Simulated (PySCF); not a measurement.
**AtN (triplet) at other levels of theory**

Aim: see what other levels and later steps give for AtN (triplet).

Computed with PySCF 2.14.0. Level: each script names its method and basis.

9 further runs of the same task are left out: 5 for a known fault of the program, 4 that didn't finish.

## Step 1: Starting geometry

AtN (triplet): 2 atoms, charge 0, spin multiplicity 3.

Bond lengths: At1–N2 1.976 Å.

## Step 2: The base run

The input, input.py:

```python
from pyscf import gto, scf, mp

mol = gto.M(
    atom='At 0 0 0; N 0 0 1.976',
    basis='jorge-dzp',
    charge=0,
    spin=2,
    symmetry=True,
    verbose=4,
)
mf = scf.UHF(mol)
mf.kernel()
mp.MP2(mf, frozen=35).kernel()
mf.dip_moment()
print('orbital energies (hartree):', [e[max(0, n-3):n+3].round(4) for e, n in zip(mf.mo_energy, mol.nelec)])
```

Command:

```sh
$ OMP_NUM_THREADS=1 python input.py
```

Output:

```text
[lines on the frontier levels of each cycle are left out]
PySCF version 2.14.0

[INPUT] verbose = 4
[INPUT] num. atoms = 2
[INPUT] num. electrons = 92
[INPUT] charge = 0
[INPUT] spin (= nelec alpha-beta = 2S) = 2
[INPUT] symmetry True subgroup None
[INPUT] Mole.unit = angstrom
[INPUT] Symbol           X                Y                Z      unit          X                Y                Z       unit  Magmom
[INPUT]  1 At     0.000000000000   0.000000000000   0.000000000000 AA    0.000000000000   0.000000000000   0.000000000000 Bohr   0.0
[INPUT]  2 N      0.000000000000   0.000000000000   1.976000000000 AA    0.000000000000   0.000000000000   3.734098822141 Bohr   0.0

nuclear repulsion = 159.342328186943
point group symmetry = Coov
symmetry origin: [0.         0.         0.28411621]
symmetry axis x: [1. 0. 0.]
symmetry axis y: [0. 1. 0.]
symmetry axis z: [0. 0. 1.]
num. orbitals of irrep A1 = 28
num. orbitals of irrep E1x = 16
num. orbitals of irrep E1y = 16
num. orbitals of irrep E2x = 7
num. orbitals of irrep E2y = 7
num. orbitals of irrep E3x = 2
num. orbitals of irrep E3y = 2
number of shells = 28
number of NR pGTOs = 177
number of NR cGTOs = 78
basis = jorge-dzp
ecp = {}

******** <class 'pyscf.scf.uhf_symm.SymAdaptedUHF'> ********
method = SymAdaptedUHF
initial guess = minao
damping factor = 0
level_shift factor = 0
DIIS = <class 'pyscf.scf.diis.CDIIS'>
diis_start_cycle = 1
diis_space = 8
diis_damp = 0
SCF conv_tol = 1e-09
SCF conv_tol_grad = None
SCF max_cycles = 50
direct_scf = True
direct_scf_tol = 1e-13
number electrons alpha = 47  beta = 45
Freeze 0 electrons in irreps []
    92 free electrons in irreps A1 E1x E1y E2x E2y E3x E3y
Set gradient conv threshold to 3.16228e-05
init E= -20080.2596901004

cycle= 1 E= -21306.4191197901  delta_E= -1.23e+03  |g|= 5.25  |ddm|= 5.26
cycle= 2 E= -21306.5309065277  delta_E= -0.112  |g|= 0.229  |ddm|= 1.03
cycle= 3 E= -21306.5483413375  delta_E= -0.0174  |g|= 0.139  |ddm|= 0.336
cycle= 4 E= -21306.5581757185  delta_E= -0.00983  |g|= 0.0373  |ddm|= 0.196
cycle= 5 E= -21306.5617322435  delta_E= -0.00356  |g|= 0.0195  |ddm|= 0.121
cycle= 6 E= -21306.5629056928  delta_E= -0.00117  |g|= 0.0087  |ddm|= 0.0876
cycle= 7 E= -21306.5630980115  delta_E= -0.000192  |g|= 0.00511  |ddm|= 0.0339
cycle= 8 E= -21306.5632045324  delta_E= -0.000107  |g|= 0.0028  |ddm|= 0.0335
cycle= 9 E= -21306.5632513687  delta_E= -4.68e-05  |g|= 0.00121  |ddm|= 0.0341
cycle= 10 E= -21306.5632558078  delta_E= -4.44e-06  |g|= 0.000669  |ddm|= 0.00939
cycle= 11 E= -21306.5632564828  delta_E= -6.75e-07  |g|= 0.000145  |ddm|= 0.00391
cycle= 12 E= -21306.5632565106  delta_E= -2.78e-08  |g|= 1.99e-05  |ddm|= 0.000575
cycle= 13 E= -21306.563256511  delta_E= -4.62e-10  |g|= 6.28e-06  |ddm|= 6.35e-05
Extra cycle  E= -21306.5632565111  delta_E= -4.37e-11  |g|= 2.75e-06  |ddm|= 1.86e-05
converged SCF energy = -21306.5632565111  <S^2> = 2.0442478  2S+1 = 3.0293549

******** <class 'pyscf.mp.ump2.UMP2'> ********
nocc = (np.int64(12), np.int64(10)), nmo = (43, 43)
frozen orbitals 35
E(UMP2) = -21307.0084837935  E_corr = -0.445227282406884
E(SCS-UMP2) = -21306.9588621995  E_corr = -0.39560568841595
E_corr(same-spin) = -0.160000442852666
E_corr(oppo-spin) = -0.285226839554217
Dipole moment(X, Y, Z, Debye):  0.00000,  0.00000, -1.49396
orbital energies (hartree): [array([-0.5133, -0.3639, -0.3639,  0.066 ,  0.4546,  0.4546]), array([-0.4431, -0.3915, -0.3915,  0.1065,  0.1072,  0.1072])]
```

Run time: 3.2 s. Hardware: 1 thread of Arm Neoverse V1, shared host; peak memory 0.17 GiB.

In short: E(SCF) = -21306.563257 Eh, 13 cycles, E(MP2) − E(SCF) = -0.44523 Eh, ⟨S²⟩ = 2.044, μ = 1.49 D (of the SCF density).

No relativity is included for the heavy element. The bond length is a typed value, not an optimised one. The triplet is typed in the script; nothing here shows that it is the ground state.

## Step 3: Population analysis

Variant 1 changes step after the SCF: mp2 → analyze.

The input, input.py:

```python
from pyscf import gto, scf

mol = gto.M(
    atom='At 0 0 0; N 0 0 1.976',
    basis='jorge-dzp',
    charge=0,
    spin=2,
    symmetry=True,
    verbose=4,
)
mf = scf.UHF(mol)
mf.kernel()
mf.analyze()
print('orbital energies (hartree):', [e[max(0, n-3):n+3].round(4) for e, n in zip(mf.mo_energy, mol.nelec)])
```

Command:

```sh
$ OMP_NUM_THREADS=1 python input.py
```

Output:

```text
[lines on the frontier levels of each cycle are left out]
[... 50 set-up lines left out, the same as in an earlier log ...]
init E= -20080.2596901004

cycle= 1 E= -21306.4191197901  delta_E= -1.23e+03  |g|= 5.25  |ddm|= 5.26
cycle= 2 E= -21306.5309065277  delta_E= -0.112  |g|= 0.229  |ddm|= 1.03
cycle= 3 E= -21306.5483413375  delta_E= -0.0174  |g|= 0.139  |ddm|= 0.336
cycle= 4 E= -21306.5581757185  delta_E= -0.00983  |g|= 0.0373  |ddm|= 0.196
cycle= 5 E= -21306.5617322435  delta_E= -0.00356  |g|= 0.0195  |ddm|= 0.121
cycle= 6 E= -21306.5629056928  delta_E= -0.00117  |g|= 0.0087  |ddm|= 0.0876
cycle= 7 E= -21306.5630980115  delta_E= -0.000192  |g|= 0.00511  |ddm|= 0.0339
cycle= 8 E= -21306.5632045324  delta_E= -0.000107  |g|= 0.0028  |ddm|= 0.0335
cycle= 9 E= -21306.5632513687  delta_E= -4.68e-05  |g|= 0.00121  |ddm|= 0.0341
cycle= 10 E= -21306.5632558078  delta_E= -4.44e-06  |g|= 0.000669  |ddm|= 0.00939
cycle= 11 E= -21306.5632564828  delta_E= -6.75e-07  |g|= 0.000145  |ddm|= 0.00391
cycle= 12 E= -21306.5632565106  delta_E= -2.78e-08  |g|= 1.99e-05  |ddm|= 0.000575
cycle= 13 E= -21306.563256511  delta_E= -4.62e-10  |g|= 6.28e-06  |ddm|= 6.35e-05
Extra cycle  E= -21306.5632565111  delta_E= -4.37e-11  |g|= 2.75e-06  |ddm|= 1.86e-05
converged SCF energy = -21306.5632565111  <S^2> = 2.0442478  2S+1 = 3.0293549
**** SCF Summaries ****
Total Energy =                      -21306.563256511071813
Nuclear Repulsion Energy =             159.342328186943348
One-electron Energy =               -29613.287639256021066
Two-electron Energy =                 8147.382054558005620
Two-electron Coulomb Energy =         8532.900239605411116
DFT Exchange-Correlation Energy =     -385.518185047405495
TODO: total wave-function symmetry for Coov
alpha occupancy for each irrep:     A1  E1x  E1y  E2x  E2y  E3x  E3y
                                    21   11   11    0    0    0    0
beta  occupancy for each irrep:     A1  E1x  E1y  E2x  E2y  E3x  E3y
                                    21   10   10    0    0    0    0
**** MO energy ****
alpha MO #1 (A1 #1), energy= -3154.38203115119 occ= 1
alpha MO #2 (A1 #2), energy= -544.036994259955 occ= 1
alpha MO #3 (A1 #3), energy= -524.29824272898 occ= 1
alpha MO #4 (E1x #1), energy= -524.29810803239 occ= 1
alpha MO #5 (E1y #1), energy= -524.29810803239 occ= 1
alpha MO #6 (A1 #4), energy= -135.22629502158 occ= 1
alpha MO #7 (A1 #5), energy= -125.276133342431 occ= 1
alpha MO #8 (E1x #2), energy= -125.273694169756 occ= 1
alpha MO #9 (E1y #2), energy= -125.273694169756 occ= 1
alpha MO #10 (A1 #6), energy= -108.179350500447 occ= 1
alpha MO #11 (E1x #3), energy= -108.178830206895 occ= 1
alpha MO #12 (E1y #3), energy= -108.178830206895 occ= 1
alpha MO #13 (E2x #1), energy= -108.177321387982 occ= 1
alpha MO #14 (E2y #1), energy= -108.177321387982 occ= 1
alpha MO #15 (A1 #7), energy= -32.9709191242546 occ= 1
alpha MO #16 (A1 #8), energy= -28.6055180075162 occ= 1
alpha MO #17 (E1x #4), energy= -28.6015380211941 occ= 1
alpha MO #18 (E1y #4), energy= -28.6015380211941 occ= 1
alpha MO #19 (A1 #9), energy= -19.8651569220489 occ= 1
alpha MO #20 (E1x #5), energy= -19.8635095127045 occ= 1
alpha MO #21 (E1y #5), energy= -19.8635095127045 occ= 1
alpha MO #22 (E2x #2), energy= -19.8591188456206 occ= 1
alpha MO #23 (E2y #2), energy= -19.8591188456206 occ= 1
alpha MO #24 (A1 #10), energy= -15.6655937301682 occ= 1
alpha MO #25 (A1 #11), energy= -9.64057420283493 occ= 1
alpha MO #26 (E1x #6), energy= -9.63987866062263 occ= 1
alpha MO #27 (E1y #6), energy= -9.63987866062263 occ= 1
alpha MO #28 (E2x #3), energy= -9.63782191634196 occ= 1
alpha MO #29 (E2y #3), energy= -9.63782191634196 occ= 1
alpha MO #30 (E3x #1), energy= -9.63439892396156 occ= 1
alpha MO #31 (E3y #1), energy= -9.63439892396156 occ= 1
alpha MO #32 (A1 #12), energy= -6.58389698498922 occ= 1
alpha MO #33 (A1 #13), energy= -4.95155313730747 occ= 1
alpha MO #34 (E1x #7), energy= -4.94127941196535 occ= 1
alpha MO #35 (E1y #7), energy= -4.94127941196535 occ= 1
alpha MO #36 (A1 #14), energy= -1.9615959955867 occ= 1
alpha MO #37 (E1x #8), energy= -1.94943748688965 occ= 1
alpha MO #38 (E1y #8), energy= -1.94943748688965 occ= 1
alpha MO #39 (E2x #4), energy= -1.93641533634316 occ= 1
alpha MO #40 (E2y #4), energy= -1.93641533634316 occ= 1
alpha MO #41 (A1 #15), energy= -1.20201443415008 occ= 1
alpha MO #42 (A1 #16), energy= -0.779178685565522 occ= 1
alpha MO #43 (E1x #9), energy= -0.600496464929847 occ= 1
alpha MO #44 (E1y #9), energy= -0.600496464929847 occ= 1
alpha MO #45 (A1 #17), energy= -0.513251591138264 occ= 1
alpha MO #46 (E1x #10), energy= -0.363887536510447 occ= 1
alpha MO #47 (E1y #10), energy= -0.363887536510447 occ= 1
alpha MO #48 (A1 #18), energy= 0.0659974471159224 occ= 0
alpha MO #49 (E1x #11), energy= 0.454610368038828 occ= 0
alpha MO #50 (E1y #11), energy= 0.454610368038828 occ= 0
alpha MO #51 (A1 #19), energy= 0.484845906818214 occ= 0
alpha MO #52 (A1 #20), energy= 0.487499217351307 occ= 0
alpha MO #53 (E1x #12), energy= 0.668950348515096 occ= 0
alpha MO #54 (E1y #12), energy= 0.668950348515096 occ= 0
alpha MO #55 (A1 #21), energy= 0.742117162378687 occ= 0
alpha MO #56 (A1 #22), energy= 1.18245200820394 occ= 0
alpha MO #57 (A1 #23), energy= 1.65449738964513 occ= 0
alpha MO #58 (E1x #13), energy= 1.67340194740174 occ= 0
alpha MO #59 (E1y #13), energy= 1.67340194740174 occ= 0
alpha MO #60 (E2x #5), energy= 1.69409073328865 occ= 0
alpha MO #61 (E2y #5), energy= 1.69409073328865 occ= 0
alpha MO #62 (E3x #2), energy= 1.70687340264289 occ= 0
alpha MO #63 (E3y #2), energy= 1.70687340264289 occ= 0
alpha MO #64 (E1x #14), energy= 2.04437289091126 occ= 0
alpha MO #65 (E1y #14), energy= 2.04437289091126 occ= 0
alpha MO #66 (A1 #24), energy= 2.0737909263106 occ= 0
alpha MO #67 (E2x #6), energy= 2.09746135689702 occ= 0
alpha MO #68 (E2y #6), energy= 2.09746135689702 occ= 0
alpha MO #69 (E2x #7), energy= 2.32463858973909 occ= 0
alpha MO #70 (E2y #7), energy= 2.32463858973909 occ= 0
alpha MO #71 (E1x #15), energy= 2.4655874637412 occ= 0
alpha MO #72 (E1y #15), energy= 2.4655874637412 occ= 0
alpha MO #73 (A1 #25), energy= 3.00194345424947 occ= 0
alpha MO #74 (A1 #26), energy= 26.1791183537689 occ= 0
alpha MO #75 (E1x #16), energy= 142.478598952175 occ= 0
alpha MO #76 (E1y #16), energy= 142.478598952175 occ= 0
alpha MO #77 (A1 #27), energy= 142.568575587095 occ= 0
alpha MO #78 (A1 #28), energy= 6261.70117307988 occ= 0
beta  MO #1 (A1 #1), energy= -3154.38211793422 occ= 1
beta  MO #2 (A1 #2), energy= -544.036978221122 occ= 1
beta  MO #3 (A1 #3), energy= -524.298654464028 occ= 1
beta  MO #4 (E1x #1), energy= -524.297932932441 occ= 1
beta  MO #5 (E1y #1), energy= -524.297932932441 occ= 1
beta  MO #6 (A1 #4), energy= -135.226325677006 occ= 1
beta  MO #7 (A1 #5), energy= -125.276855763882 occ= 1
beta  MO #8 (E1x #2), energy= -125.273438604334 occ= 1
beta  MO #9 (E1y #2), energy= -125.273438604334 occ= 1
beta  MO #10 (A1 #6), energy= -108.179475398111 occ= 1
beta  MO #11 (E1x #3), energy= -108.178881782886 occ= 1
beta  MO #12 (E1y #3), energy= -108.178881782886 occ= 1
beta  MO #13 (E2x #1), energy= -108.177173710257 occ= 1
beta  MO #14 (E2y #1), energy= -108.177173710257 occ= 1
beta  MO #15 (A1 #7), energy= -32.9709635373243 occ= 1
beta  MO #16 (A1 #8), energy= -28.6067860415451 occ= 1
beta  MO #17 (E1x #4), energy= -28.6010143437444 occ= 1
beta  MO #18 (E1y #4), energy= -28.6010143437444 occ= 1
beta  MO #19 (A1 #9), energy= -19.8654122607779 occ= 1
beta  MO #20 (E1x #5), energy= -19.8634870336826 occ= 1
beta  MO #21 (E1y #5), energy= -19.8634870336826 occ= 1
beta  MO #22 (E2x #2), energy= -19.8588560357135 occ= 1
beta  MO #23 (E2y #2), energy= -19.8588560357135 occ= 1
beta  MO #24 (A1 #10), energy= -15.599958176009 occ= 1
beta  MO #25 (A1 #11), energy= -9.64074881476371 occ= 1
beta  MO #26 (E1x #6), energy= -9.63997367095075 occ= 1
beta  MO #27 (E1y #6), energy= -9.63997367095075 occ= 1
beta  MO #28 (E2x #3), energy= -9.63775107736579 occ= 1
beta  MO #29 (E2y #3), energy= -9.63775107736579 occ= 1
beta  MO #30 (E3x #1), energy= -9.63417921665152 occ= 1
beta  MO #31 (E3y #1), energy= -9.63417921665152 occ= 1
beta  MO #32 (A1 #12), energy= -6.58376587564237 occ= 1
beta  MO #33 (A1 #13), energy= -4.95423138249111 occ= 1
beta  MO #34 (E1x #7), energy= -4.93965307202865 occ= 1
beta  MO #35 (E1y #7), energy= -4.93965307202865 occ= 1
beta  MO #36 (A1 #14), energy= -1.96083548075423 occ= 1
beta  MO #37 (E1x #8), energy= -1.94987358547115 occ= 1
beta  MO #38 (E1y #8), energy= -1.94987358547115 occ= 1
beta  MO #39 (E2x #4), energy= -1.9348162889568 occ= 1
beta  MO #40 (E2y #4), energy= -1.9348162889568 occ= 1
beta  MO #41 (A1 #15), energy= -0.979749762620965 occ= 1
beta  MO #42 (A1 #16), energy= -0.710645835547922 occ= 1
beta  MO #43 (A1 #17), energy= -0.443101225627068 occ= 1
beta  MO #44 (E1x #9), energy= -0.391516759109265 occ= 1
beta  MO #45 (E1y #9), energy= -0.391516759109265 occ= 1
beta  MO #46 (A1 #18), energy= 0.106530581723039 occ= 0
beta  MO #47 (E1x #10), energy= 0.107246541176863 occ= 0
beta  MO #48 (E1y #10), energy= 0.107246541176863 occ= 0
beta  MO #49 (E1x #11), energy= 0.458224338406524 occ= 0
beta  MO #50 (E1y #11), energy= 0.458224338406524 occ= 0
beta  MO #51 (A1 #19), energy= 0.488111959031627 occ= 0
beta  MO #52 (A1 #20), energy= 0.5004577785605 occ= 0
beta  MO #53 (A1 #21), energy= 0.794624726183336 occ= 0
beta  MO #54 (E1x #12), energy= 0.850829640417402 occ= 0
beta  MO #55 (E1y #12), energy= 0.850829640417402 occ= 0
beta  MO #56 (A1 #22), energy= 1.27014871533777 occ= 0
beta  MO #57 (A1 #23), energy= 1.66269183432425 occ= 0
beta  MO #58 (E1x #13), energy= 1.67760549770864 occ= 0
beta  MO #59 (E1y #13), energy= 1.67760549770864 occ= 0
beta  MO #60 (E2x #5), energy= 1.69385223116296 occ= 0
beta  MO #61 (E2y #5), energy= 1.69385223116296 occ= 0
beta  MO #62 (E3x #2), energy= 1.70844832375767 occ= 0
beta  MO #63 (E3y #2), energy= 1.70844832375767 occ= 0
beta  MO #64 (A1 #24), energy= 2.12586083589039 occ= 0
beta  MO #65 (E1x #14), energy= 2.12845779860814 occ= 0
beta  MO #66 (E1y #14), energy= 2.12845779860814 occ= 0
beta  MO #67 (E2x #6), energy= 2.29016290742393 occ= 0
beta  MO #68 (E2y #6), energy= 2.29016290742393 occ= 0
beta  MO #69 (E2x #7), energy= 2.34294530371146 occ= 0
beta  MO #70 (E2y #7), energy= 2.34294530371146 occ= 0
beta  MO #71 (E1x #15), energy= 2.49961145912832 occ= 0
beta  MO #72 (E1y #15), energy= 2.49961145912832 occ= 0
beta  MO #73 (A1 #25), energy= 3.03864347343704 occ= 0
beta  MO #74 (A1 #26), energy= 26.2294326850943 occ= 0
beta  MO #75 (E1x #16), energy= 142.47920977606 occ= 0
beta  MO #76 (E1y #16), energy= 142.47920977606 occ= 0
beta  MO #77 (A1 #27), energy= 142.56691182599 occ= 0
beta  MO #78 (A1 #28), energy= 6261.7011271966 occ= 0
 ** Mulliken pop alpha/beta on meta-lowdin orthogonal AOs **
 ** Mulliken pop       alpha | beta **
pop of  0 At 1s        0.97289 | 0.97289
pop of  0 At 2s        0.97121 | 0.97121
pop of  0 At 3s        0.98479 | 0.98479
pop of  0 At 4s        0.99233 | 0.99234
pop of  0 At 5s        0.99320 | 0.99323
pop of  0 At 6s        0.92242 | 0.91400
pop of  0 At 7s        0.05603 | 0.05352
pop of  0 At 8s        0.05136 | 0.05066
pop of  0 At 2px       0.99722 | 0.99722
pop of  0 At 2py       0.99722 | 0.99722
pop of  0 At 2pz       0.99721 | 0.99722
pop of  0 At 3px       0.99635 | 0.99635
pop of  0 At 3py       0.99635 | 0.99635
pop of  0 At 3pz       0.99631 | 0.99632
pop of  0 At 4px       0.99537 | 0.99536
pop of  0 At 4py       0.99537 | 0.99536
pop of  0 At 4pz       0.99528 | 0.99531
pop of  0 At 5px       0.99647 | 0.99643
pop of  0 At 5py       0.99647 | 0.99643
pop of  0 At 5pz       0.99631 | 0.99644
pop of  0 At 6px       0.99789 | 0.94081
pop of  0 At 6py       0.99789 | 0.94081
pop of  0 At 6pz       0.36778 | 0.54858
pop of  0 At 7px       0.00226 | 0.00168
pop of  0 At 7py       0.00226 | 0.00168
pop of  0 At 7pz       0.00854 | 0.00894
pop of  0 At 8px       0.01358 | 0.01353
pop of  0 At 8py       0.01358 | 0.01353
pop of  0 At 8pz       0.01368 | 0.01393
pop of  0 At 3dxy      1.00000 | 1.00000
pop of  0 At 3dyz      1.00000 | 1.00000
pop of  0 At 3dz^2     1.00000 | 1.00000
pop of  0 At 3dxz      1.00000 | 1.00000
pop of  0 At 3dx2-y2    1.00000 | 1.00000
pop of  0 At 4dxy      0.99983 | 0.99983
pop of  0 At 4dyz      0.99983 | 0.99983
pop of  0 At 4dz^2     0.99982 | 0.99982
pop of  0 At 4dxz      0.99983 | 0.99983
pop of  0 At 4dx2-y2    0.99983 | 0.99983
pop of  0 At 5dxy      0.99998 | 0.99998
pop of  0 At 5dyz      0.99988 | 0.99967
pop of  0 At 5dz^2     0.99895 | 0.99875
pop of  0 At 5dxz      0.99988 | 0.99967
pop of  0 At 5dx2-y2    0.99998 | 0.99998
pop of  0 At 6dxy      0.00017 | 0.00017
pop of  0 At 6dyz      0.00043 | 0.00026
pop of  0 At 6dz^2     0.00142 | 0.00132
pop of  0 At 6dxz      0.00043 | 0.00026
pop of  0 At 6dx2-y2    0.00017 | 0.00017
pop of  0 At 4f-3      0.99949 | 0.99949
pop of  0 At 4f-2      0.99949 | 0.99949
pop of  0 At 4f-1      0.99949 | 0.99949
pop of  0 At 4f+0      0.99950 | 0.99950
pop of  0 At 4f+1      0.99949 | 0.99949
pop of  0 At 4f+2      0.99949 | 0.99949
pop of  0 At 4f+3      0.99949 | 0.99949
pop of  0 At 5f-3      0.00051 | 0.00051
pop of  0 At 5f-2      0.00052 | 0.00052
pop of  0 At 5f-1      0.00079 | 0.00058
pop of  0 At 5f+0      0.00126 | 0.00119
pop of  0 At 5f+1      0.00079 | 0.00058
pop of  0 At 5f+2      0.00052 | 0.00052
pop of  0 At 5f+3      0.00051 | 0.00051
pop of  1 N 1s        0.99999 | 1.00000
pop of  1 N 2s        0.95241 | 0.92280
pop of  1 N 3s        0.00080 | 0.00265
pop of  1 N 4s        0.00005 | 0.00022
pop of  1 N 2px       0.99632 | 0.05778
pop of  1 N 2py       0.99632 | 0.05778
pop of  1 N 2pz       0.72202 | 0.57806
pop of  1 N 3px       0.00298 | 0.00070
pop of  1 N 3py       0.00298 | 0.00070
pop of  1 N 3pz       0.00134 | 0.00353
pop of  1 N 3dxy      0.00000 | 0.00000
pop of  1 N 3dyz      0.00113 | 0.00032
pop of  1 N 3dz^2     0.00309 | 0.00281
pop of  1 N 3dxz      0.00113 | 0.00032
pop of  1 N 3dx2-y2    0.00000 | 0.00000
In total            47.00000 | 45.00000
 ** Mulliken atomic charges   ( Nelec_alpha | Nelec_beta ) **
charge of  0At =      0.30823  (    42.31944     42.37233 )
charge of  1N =     -0.30823  (     4.68056      2.62767 )
Dipole moment(X, Y, Z, Debye):  0.00000,  0.00000, -1.49396
orbital energies (hartree): [array([-0.5133, -0.3639, -0.3639,  0.066 ,  0.4546,  0.4546]), array([-0.4431, -0.3915, -0.3915,  0.1065,  0.1072,  0.1072])]
```

Run time: 2.9 s. Hardware: 1 thread of Arm Neoverse V1, shared host.

Result: E(SCF) = -21306.563257 Eh (no change), 13 cycles, ⟨S²⟩ = 2.044, μ = 1.49 D.

[end of part 1 of 4]
